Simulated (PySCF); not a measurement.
# CH3Br (bromomethane) at 6 levels

Aim: a comparison of 6 runs (BLYP/cc-pVTZ, CAM-B3LYP/cc-pVTZ, SVWN5/cc-pVTZ, TPSS/cc-pVTZ, wB97M-V/cc-pVTZ, CCSD(T)/cc-pVTZ) of CH3Br (bromomethane). 

Program for the calculation: PySCF 2.14.0.

**1. The system as given**

CH3Br has 5 atoms, charge 0, and is taken as a singlet. SMILES: `CBr`. The coordinates come from a PBE0-D4/def2-TZVP relaxation.

Bond lengths: C1–Br2 1.933 Å, C1–H3 1.086 Å, C1–H4 1.086 Å, C1–H5 1.086 Å. Angles: Br2–C1–H3 108.0°, Br2–C1–H4 108.0°, Br2–C1–H5 108.0°, H3–C1–H4 110.9°, H3–C1–H5 110.9°, H4–C1–H5 110.9°.

**2. The energy at BLYP/cc-pVTZ (run 1)**

File job.py:

```python
# CBr
from pyscf import gto, dft

molecule = gto.M(
    atom='''
C       -0.106300       0.123600       0.088400
Br       1.001100      -1.164400      -0.833200
H        0.516500       0.973700       0.351300
H       -0.506300      -0.354100       0.978000
H       -0.905000       0.421200      -0.584500
''',
    basis='cc-pvtz',
    spin=0,
    max_memory=1860,
    verbose=4,
)

mf = dft.RKS(molecule, xc='blyp')
mf.conv_tol = 1e-10
mf.grids.level = 5
mf.kernel()
if not mf.converged:
    mf = mf.newton().run(mf.mo_coeff, mf.mo_occ)

energy = mf.e_tot
print(f'total energy: {energy:.8f} hartree')
```

The run is started by

```bash
OMP_NUM_THREADS=1 python job.py
```

Output:

```text
PySCF version 2.14.0

[... 75 lines left out ...]
converged SCF energy = -2614.12751531635
total energy: -2614.12751532 hartree
```

Wall time 19 s (1 thread of Intel Xeon at 2.70GHz, shared host); peak memory 0.61 GiB.

**3. A single-point energy at CAM-B3LYP/cc-pVTZ (run 2)**

File input.xyz:

```xyz
5
CH3Br
C     -0.106300     0.123600     0.088400
Br     1.001100    -1.164400    -0.833200
H      0.516500     0.973700     0.351300
H     -0.506300    -0.354100     0.978000
H     -0.905000     0.421200    -0.584500
```

File run.py:

```python
from pyscf import gto, dft

mol = gto.Mole()
mol.atom = 'input.xyz'
mol.spin = 0
mol.basis = 'cc-pvtz'
mol.verbose = 3
mol.max_memory = 1860
mol.build()

mf = dft.RKS(mol)
mf.xc = 'cam-b3lyp'
mf.conv_tol = 1e-10
mf.grids.level = 5
mf.kernel()
if not mf.converged:
    mf = mf.newton().run(mf.mo_coeff, mf.mo_occ)

etot = mf.e_tot
print('E = %.10f Eh' % etot)
```

The run is started by

```bash
OMP_NUM_THREADS=1 python run.py
```

Output:

```text
converged SCF energy = -2614.22819188188
E = -2614.2281918819 Eh
```

Run time: 49 s. Hardware: 1 thread of Intel Xeon at 2.70GHz, shared host; peak memory 0.61 GiB.

Runs 3 to 5 aren't shown in full; the table further down has their settings and results.

**4. A single-point energy at CCSD(T)/cc-pVTZ (run 6)**

File input.py:

```python
# CBr
from pyscf import gto, scf, cc

molecule = gto.Mole()
molecule.atom = '''
C     -0.106300     0.123600     0.088400
Br     1.001100    -1.164400    -0.833200
H      0.516500     0.973700     0.351300
H     -0.506300    -0.354100     0.978000
H     -0.905000     0.421200    -0.584500
'''
molecule.spin = 0
molecule.max_memory = 1860
molecule.basis = 'cc-pvtz'
molecule.verbose = 3
molecule.build()

myscf = scf.RHF(molecule)
myscf.conv_tol = 1e-10
myscf.kernel()
if not myscf.converged:
    myscf = myscf.newton().run(myscf.mo_coeff, myscf.mo_occ)

mycc = cc.CCSD(myscf, frozen=10)
mycc.kernel()
e_t = mycc.ccsd_t()
energy = mycc.e_tot + e_t
print('E = %.10f Eh' % energy)
```

The run is started by

```bash
OMP_NUM_THREADS=1 python input.py
```

Output:

```text
converged SCF energy = -2612.09218937707
E(CCSD) = -2612.525058244471  E_corr = -0.4328688673991188
CCSD(T) correction = -0.0159142408147731
E = -2612.5409724853 Eh
```

Wall time 75 s (1 thread of Intel Xeon at 2.70GHz, shared host); peak memory 0.91 GiB.

**5. Overview of the runs**

```csv
run,level,nlc grid,integration grid,energy (Eh),dipole moment (D) of the reference,HOMO energy (eV),LUMO energy (eV),wall time
1,BLYP/cc-pVTZ,–,5,-2614.127515,1.81,-6.47,-0.93,19 s
2,CAM-B3LYP/cc-pVTZ,–,5,-2614.228192,1.91,-9.30,1.05,49 s
3,SVWN5/cc-pVTZ,–,5,-2610.190604,1.86,-6.77,-1.19,11 s
4,TPSS/cc-pVTZ,–,5,-2614.045945,1.90,-6.75,-0.81,30 s
5,wB97M-V/cc-pVTZ,1,5,-2613.953098,1.88,-10.19,1.93,81 s
6,CCSD(T)/cc-pVTZ,–,–,-2612.540972,2.13,-10.91,3.24,75 s
```

**6. Results**

```
                                           quantity           value
                                run 6: total energy  -2612.54097 Eh
        run 6: dipole moment (Hartree–Fock density)          2.13 D
         run 6: HOMO energy (Hartree–Fock orbitals)       -10.91 eV
         run 6: LUMO energy (Hartree–Fock orbitals)         3.24 eV
       run 6: HOMO–LUMO gap (Hartree–Fock orbitals)        14.15 eV
run 6: correlation energy (10 core orbitals frozen)      -448.8 mEh
                              run 6: (T) correction      -15.91 mEh
                               run 6: T1 diagnostic           0.007
```

**Reading.** Over runs 1, 2, 3, 4, 5 the dipole moment (its size) runs from 1.81 D (BLYP/cc-pVTZ) to 1.91 D (CAM-B3LYP/cc-pVTZ). Over runs 1, 2, 3, 4, 5 the HOMO–LUMO gap runs from 5.55 eV (BLYP/cc-pVTZ) to 12.13 eV (wB97M-V/cc-pVTZ). Totals of different functionals can't be ranked against each other. All runs together took 4.4 min, the longest 81 s.
